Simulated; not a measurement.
# Ta3O: the cost of one run

Program: an electronic-structure code. Level of theory: DFT PBE, scalar-relativistic, plane waves, PAW. These are calculated values, not measurements.

5 further runs of the same task are left out: 1 that didn't finish, 4 set aside as unsound or not needed. Runs told in other sessions of the task aren't counted.

## 1. The system as given

It takes space group P4mm (No. 99, tetragonal). Conventional cell: a = 2.986 Å, b = 2.986 Å, c = 21.175 Å, α = 90.00°, β = 90.00°, γ = 90.00°. Ta (site symmetry 4mm) is surrounded by 8 Ta at 2.97 to 2.99 Å. Around Ta (site symmetry 4mm) lie 1 O at 2.70 Å and 12 Ta at 2.97 to 2.99 Å. Ta (site symmetry 4mm) has 4 O at 2.20 Å in its first shell of neighbours. O (site symmetry 4mm) has 5 Ta at 2.20 to 2.70 Å in its first shell of neighbours.

As a file:

```cif
data_structure
_symmetry_space_group_name_H-M 'P 1'
_symmetry_Int_Tables_number 1
_cell_length_a 2.9862
_cell_length_b 2.9862
_cell_length_c 21.1754
_cell_angle_alpha 90.000
_cell_angle_beta 90.000
_cell_angle_gamma 90.000
_cell_volume 188.83
loop_
_atom_site_label
_atom_site_type_symbol
_atom_site_fract_x
_atom_site_fract_y
_atom_site_fract_z
_atom_site_occupancy
Ta1 Ta 0.50000 0.50000 0.18890 1
Ta2 Ta 0.00000 0.00000 0.28750 1
Ta3 Ta 0.50000 0.50000 0.38608 1
O1 O 0.00000 0.00000 0.41489 1
```

This is the geometry of the first run shown, built on a cell relaxed beforehand with the same method.

## 2. What is varied

Atoms count from 1 in the order of the input.

O is moved along a line over the surface and along the normal, above a rigid substrate.

The axes are (1) position of O4 along the diagonal of the surface cell, from above Ta3: 8 values from 0.00 to 3.70 Å, periodic; (2) height of O4 above the plane of Ta3: 8 values from 0.61 to 4.11 Å.

Nothing else is relaxed. Points are written as (first, second).

## 3. The run at (2.11 Å, 0.61 Å)

The cell repeats along c, and a dipole correction in the vacuum removes the field between the copies.

input.yaml

```yaml
crystal:
  lattice:
    - [2.9861803522, 0.0, 0.0]
    - [0.0, 2.9861803522, 0.0]
    - [0.0, 0.0, 21.1753827814]
  atoms:
    - { symbol: Ta, position: [0.5, 0.5, 0.1888985924] }
    - { symbol: Ta, position: [0.0, 0.0, 0.2874985452] }
    - { symbol: Ta, position: [0.5, 0.5, 0.3860795748] }
    - { symbol: O, position: [1.0, 1.0, 0.4148866102], spin: 2.0 }
basis:
  ecutwfc: 420
kpoints:
  mp_grid: { grid: [9, 9, 1] }
hamiltonian:
  xc: pbe
  pseudopotentials: { kind: paw, paw: { folder: soft_1 } }
scf:
  occupations: { method: gaussian, width: 0.1 }
output:
  forces: true
  eigenvalues: true
  populations: true
magnetization:
  spin_polarized: true
efield:
  axis: 3
  dipole_correction: true
  ramp_width: 0.04
```

Command:

```console
$ dft run input.yaml --threads 1 --pin off --max-ram 3072MiB --backend cpu --events-out ev --progress --plain --runs-dir out
```

Q: Estimate wall time and peak memory on 1 thread of Arm Neoverse V1, shared host.

About 28 s, with a peak of 0.42 GiB.
